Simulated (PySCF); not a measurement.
# C3CuO3 (Cu(CO)3): the cost of one run

Computed with PySCF 2.14.0. Level: levels as typed in each script, gas phase, geometry from GFN2-xTB.

### 1 Starting geometry

7 atoms, charge 0, spin multiplicity 2.

Bond lengths: Cu1–C2 1.732 Å, Cu1–C4 1.723 Å, Cu1–C6 1.731 Å, C2–O3 1.145 Å, C4–O5 1.145 Å, C6–O7 1.145 Å. Angles: C2–Cu1–C4 120.0°, C2–Cu1–C6 119.7°, C4–Cu1–C6 120.3°, Cu1–C2–O3 179.9°, Cu1–C4–O5 179.9°, Cu1–C6–O7 179.8°.

Geometry (Å):

```xyz
7
C3CuO3
Cu   -0.0014    0.0031    0.0000
C    -0.4457   -1.6708    0.0000
O    -0.7415   -2.7765    0.0000
C    -1.2227    1.2188    0.0000
O    -2.0332    2.0271    0.0000
C     1.6718    0.4460    0.0000
O     2.7773    0.7427    0.0000
```

### 2 Density, bond paths and surface potential (PBE0/def2-svp)

input.py reads:

```python
import numpy as np
from pyscf import gto, scf, dft
from pyscf.scf import atom_ks, atom_hf
from scipy.linalg import block_diag

def solve(mol, dm0=None, hcore=None):
    mf = (dft.UKS if mol.spin else dft.RKS)(mol, xc='pbe0')
    mf.grids.level = 3
    mf = mf.density_fit(auxbasis='def2-universal-jkfit')
    mf.conv_tol, mf.max_cycle = 1e-8, 80
    if hcore is not None:
        mf.get_hcore = lambda *args: hcore
    mf.kernel(dm0)
    if not mf.converged:
        mf = mf.newton().run(mf.mo_coeff, mf.mo_occ, max_cycle=30)
    assert mf.converged, 'SCF not converged'
    return mf

mol = gto.M(atom='''
Cu    -0.00141     0.00308     0.00000
C     -0.44570    -1.67076     0.00000
O     -0.74153    -2.77653     0.00000
C     -1.22270     1.21884     0.00000
O     -2.03321     2.02711     0.00000
C      1.67178     0.44600     0.00000
O      2.77731     0.74268     0.00000
''', basis='def2-svp', charge=0, spin=1, verbose=4)
mf = solve(mol)
mf.analyze()
# spherically averaged free atoms, for the promolecule
atm = atom_ks.get_atm_nrks(mol, xc='pbe0')
pro = block_diag(*[(atm[a[0]][2] * atm[a[0]][3]) @ atm[a[0]][2].T for a in mol._atom])
np.savez('result.npz', e=mf.e_tot, c=mf.mo_coeff, occ=mf.mo_occ, eps=mf.mo_energy, pro=pro, dip=mf.dip_moment(verbose=0), s2=mf.spin_square()[0])
```

Launch:

```sh
OMP_NUM_THREADS=1 python input.py
```

What time and memory should one allow on 1 thread of Arm Neoverse V2, shared host?

About 32 s, with a peak of 0.49 GiB.
